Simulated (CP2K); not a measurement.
# PM6 run of Sn2H4O2 (cyclo-(H2SnO)2)

Aim: the energy difference between two shapes of Sn2H4O2 (cyclo-(H2SnO)2) at PM6, from 2 runs. 

The calculation is run with CP2K 2026.2.

4 further runs of the same task are left out: 2 that didn't finish, 2 set aside as unsound or not needed.

### 1 The system as given

Sn2H4O2 has 8 atoms, charge 0, and is taken as a singlet. The shape comes from GFN2-xTB, which is rough for such elements, and wasn't checked as a minimum.

Some angles: Sn1–O4–Sn5 96.2°, O4–Sn1–Sn5 41.9°, O4–Sn1–O8 83.8°, Sn5–Sn1–O8 41.9°, Sn1–Sn5–O4 41.9°, Sn1–Sn5–O8 41.9°, O4–Sn5–O8 83.8°, Sn1–O8–Sn5 96.2°, H2–Sn1–O4 112.3°, H2–Sn1–Sn5 120.6°.

### 2 Energy and gradient at PM6

Input file gas.inp:

```
&force_eval
  method QS
  &dft
    &qs
      method PM6
      eps_default 1.0E-10
      &se
        &coulomb
          cutoff [angstrom] 50
          rc_range [angstrom] 0
        &end coulomb
        &exchange
          cutoff [angstrom] 50
          rc_range [angstrom] 0
        &end exchange
      &end se
    &end qs
    &poisson
      periodic NONE
      poisson_solver ANALYTIC
    &end poisson
    &scf
      scf_guess ATOMIC
      eps_scf 1.0E-06
      max_scf 80
      added_mos 4
      &diagonalization
        algorithm STANDARD
      &end diagonalization
      &mixing
        method DIRECT_P_MIXING
        alpha 0.4
      &end mixing
    &end scf
    &print
      &moments
        periodic F
        reference COM
        max_moment 1
      &end moments
      &mo ON
        energies T
        occupation_numbers T
        ndigits 6
        &each
          qs_scf 0
        &end each
        add_last NUMERIC
      &end mo
      &hirshfeld OFF
      &end hirshfeld
    &end print
  &end dft
  &subsys
    &cell
      abc 14.7 16.1 16.7
      periodic NONE
    &end cell
    &coord
      Sn     6.909060     8.579235     7.040765
      H      7.324020    10.123105     6.566115
      H      5.984230     7.644035     6.015455
      O      8.454760     7.578205     7.786625
      Sn     7.789550     7.521495     9.659855
      H      8.715770     8.456105    10.684545
      H      7.375750     5.976895    10.133285
      O      6.243900     8.522405     8.914205
    &end coord
  &end subsys
  &print
    &forces ON
    &end forces
  &end print
&end force_eval

&global
  project gas
  run_type ENERGY_FORCE
  print_level MEDIUM
&end global
```

Run with:

```
$ OMP_NUM_THREADS=1 cp2k.psmp -i gas.inp > gas.out 2>&1
```

The program printed:

```text
CP2K| version string:                                       CP2K version 2026.2
[...]
 GLOBAL| Method name                                                        CP2K
[...]
 GLOBAL| Run type                                                   ENERGY_FORCE
[...]
                             - Atoms:                                          8
[...]
                             - Spherical basis functions:                     20
[...]
 Number of electrons:                                                         24
[...]
     1 P_Mix/Diag. 0.40E+00    0.0     0.66971187       -24.1883936134 -2.42E+01
[...]
    13 DIIS/Diag.  0.28E-06    0.0     0.00000065       -28.7430668652 -2.70E-10
  *** SCF run converged in    13 steps ***
  Core-core repulsion energy [eV]:                           1224.46249723051233
  Core Hamiltonian energy [eV]:                             -1322.93684005529985
  Two-electron integral energy [eV]:                        -1367.32856571865409
  Electronic energy [eV]:                                   -2006.60112291462679
  Total energy [eV]:                                         -782.13862568411469
  Atomic reference energy [eV]:                               782.38574163587009
  Heat of formation [kcal/mol]:                                 5.69862967698158
[...]
 SE_DIPOLE| Moment [Debye]          0.00302364      -0.00223110      -0.00049369
 SE_DIPOLE| Derivative [a.u.]       0.00000000       0.00000000       0.00000000
 ENERGY| Total FORCE_EVAL ( QS ) energy [hartree]            -28.743066865220229
 FORCES| Atomic forces [hartree/bohr]
 FORCES|   Atom     x               y               z               |f|
 FORCES|      1 -1.10612936E-02  1.31206628E-02 -3.22728506E-02   3.65518931E-02
 FORCES|      2  2.63105183E-03  6.20147978E-03 -1.17665931E-04   6.73755375E-03
 FORCES|      3 -3.47690347E-03 -5.11271160E-03 -2.62341983E-03   6.71647297E-03
 FORCES|      4  4.99329313E-03 -2.13901233E-03 -2.49004608E-03   5.97567398E-03
 FORCES|      5  1.11735400E-02 -1.31939951E-02  3.22881646E-02   3.66258798E-02
 FORCES|      6  3.42467873E-03  5.10608534E-03  2.62853557E-03   6.68653357E-03
 FORCES|      7 -2.65600765E-03 -6.16702070E-03  1.44535152E-04   6.71620513E-03
 FORCES|      8 -5.02835893E-03  2.18451180E-03  2.44274713E-03   6.00195792E-03
 FORCES| Sum    -9.02056208E-17  1.38777878E-16  1.11022302E-16
 FORCES| Total atomic force                                       1.99304554E-16
[...]
```

It took 0.99 s on 1 thread of Intel Xeon 6975P-C (Granite Rapids), shared host; peak memory 0.18 GiB.

### 3 The distorted shape at the same level

Input file qs.inp:

```
&GLOBAL
   PROJECT qs
   RUN_TYPE ENERGY_FORCE
   PRINT_LEVEL MEDIUM
&END GLOBAL

&FORCE_EVAL
   METHOD QUICKSTEP
   &DFT
      &QS
         METHOD PM6
         EPS_DEFAULT 1.0E-10
         &SE
            &COULOMB
               CUTOFF [angstrom] 50
               RC_RANGE [angstrom] 0
            &END COULOMB
            &EXCHANGE
               CUTOFF [angstrom] 50
               RC_RANGE [angstrom] 0
            &END EXCHANGE
         &END SE
      &END QS
      &POISSON
         PERIODIC NONE
         POISSON_SOLVER ANALYTIC
      &END POISSON
      &SCF
         SCF_GUESS ATOMIC
         EPS_SCF 1.0E-06
         MAX_SCF 80
         ADDED_MOS 4
         &DIAGONALIZATION
            ALGORITHM STANDARD
         &END DIAGONALIZATION
         &MIXING
            METHOD DIRECT_P_MIXING
            ALPHA 0.4
         &END MIXING
      &END SCF
      &PRINT
         &MOMENTS
            PERIODIC F
            REFERENCE COM
            MAX_MOMENT 1
         &END MOMENTS
         &MO ON
            ENERGIES T
            OCCUPATION_NUMBERS T
            NDIGITS 6
            &EACH
               QS_SCF 0
            &END EACH
            ADD_LAST NUMERIC
         &END MO
         &HIRSHFELD OFF
         &END HIRSHFELD
      &END PRINT
   &END DFT
   &SUBSYS
      &CELL
         ABC 14.7 16.1 16.7
         PERIODIC NONE
      &END CELL
      &COORD
         Sn     6.909060     8.579235     7.040765
         H      7.324020    10.123105     6.566115
         H      5.984230     7.644035     6.015455
         O      8.454760     7.578205     7.786625
         Sn     8.098679     7.321314     9.808985
         H      8.715770     8.456105    10.684545
         H      7.375750     5.976895    10.133285
         O      6.243900     8.522405     8.914205
      &END COORD
   &END SUBSYS
   &PRINT
      &FORCES ON
      &END FORCES
   &END PRINT
&END FORCE_EVAL
```

Run with:

```
$ OMP_NUM_THREADS=1 cp2k.psmp qs.inp > qs.out
```

The program printed:

```text
CP2K| version string:                                       CP2K version 2026.2
[...]
 GLOBAL| Method name                                                        CP2K
[...]
 GLOBAL| Run type                                                   ENERGY_FORCE
[...]
                             - Atoms:                                          8
[...]
                             - Spherical basis functions:                     20
[...]
 Number of electrons:                                                         24
[...]
     1 P_Mix/Diag. 0.40E+00    0.0     0.74631902       -24.2660663075 -2.43E+01
[...]
    17 DIIS/Diag.  0.12E-06    0.0     0.00000019       -28.7075028074 -3.18E-12
  *** SCF run converged in    17 steps ***
  Core-core repulsion energy [eV]:                           1197.98770201523712
  Core Hamiltonian energy [eV]:                             -1324.67219532864101
  Two-electron integral energy [eV]:                        -1308.97277028238500
  Electronic energy [eV]:                                   -1979.15858046983340
  Total energy [eV]:                                         -781.17087845459639
  Atomic reference energy [eV]:                               782.38574163587009
  Heat of formation [kcal/mol]:                                28.01541272062942
[...]
 SE_DIPOLE| Moment [Debye]         -2.75934701       1.91912801      -1.92902473
 SE_DIPOLE| Derivative [a.u.]       0.00000000       0.00000000       0.00000000
 ENERGY| Total FORCE_EVAL ( QS ) energy [hartree]            -28.707502807373224
 FORCES| Atomic forces [hartree/bohr]
 FORCES|   Atom     x               y               z               |f|
 FORCES|      1 -1.92070245E-02  9.93574250E-03  1.87445705E-03   2.17058140E-02
 FORCES|      2  4.14254471E-03  5.73659559E-03 -1.57210390E-03   7.24849752E-03
 FORCES|      3 -1.98883068E-03 -5.62066603E-03 -4.08761890E-03   7.22882856E-03
 FORCES|      4  1.45094804E-02 -1.28198904E-02  2.24399831E-02   2.96382768E-02
 FORCES|      5 -5.30483915E-02  4.95496300E-02 -9.41248731E-02   1.18864584E-01
 FORCES|      6  3.74213326E-02  4.96052135E-02  4.33415934E-02   7.57596664E-02
 FORCES|      7 -2.65965188E-02 -6.88428065E-02  1.70017575E-02   7.57348439E-02
 FORCES|      8  4.47674077E-02 -2.75438187E-02  1.51268049E-02   5.46955480E-02
 FORCES| Sum     6.38378239E-16  5.55111512E-17  4.44089210E-16
 FORCES| Total atomic force                                       7.79630355E-16
[...]
```

Wall time 1 s (1 thread of Intel Xeon 6975P-C (Granite Rapids), shared host); peak memory 0.19 GiB.

### 4 Summary of results

Level: PM6.

```
                                                  quantity          value
                                 first shape: total energy   -28.74307 Eh
                                first shape: dipole moment         0.00 D
                                  first shape: HOMO energy       -9.55 eV
                                  first shape: LUMO energy        1.20 eV
                                first shape: HOMO–LUMO gap       10.76 eV
    first shape: heat of formation at this unrelaxed shape   5.7 kcal/mol
                     first shape: largest force on an atom     1.883 eV/Å
                             distorted shape: total energy   -28.70750 Eh
                            distorted shape: dipole moment         3.88 D
                              distorted shape: HOMO energy       -8.64 eV
                              distorted shape: LUMO energy        0.39 eV
                            distorted shape: HOMO–LUMO gap        9.03 eV
distorted shape: heat of formation at this unrelaxed shape  28.0 kcal/mol
                 distorted shape: largest force on an atom     6.112 eV/Å
                    energy change with the atoms displaced       0.968 eV
```

In words: The first shape isn't relaxed at this level, so the change isn't measured from a minimum. The largest force (first shape) is 1.88 eV/Å: the shape isn't a stationary point for this species at this level.
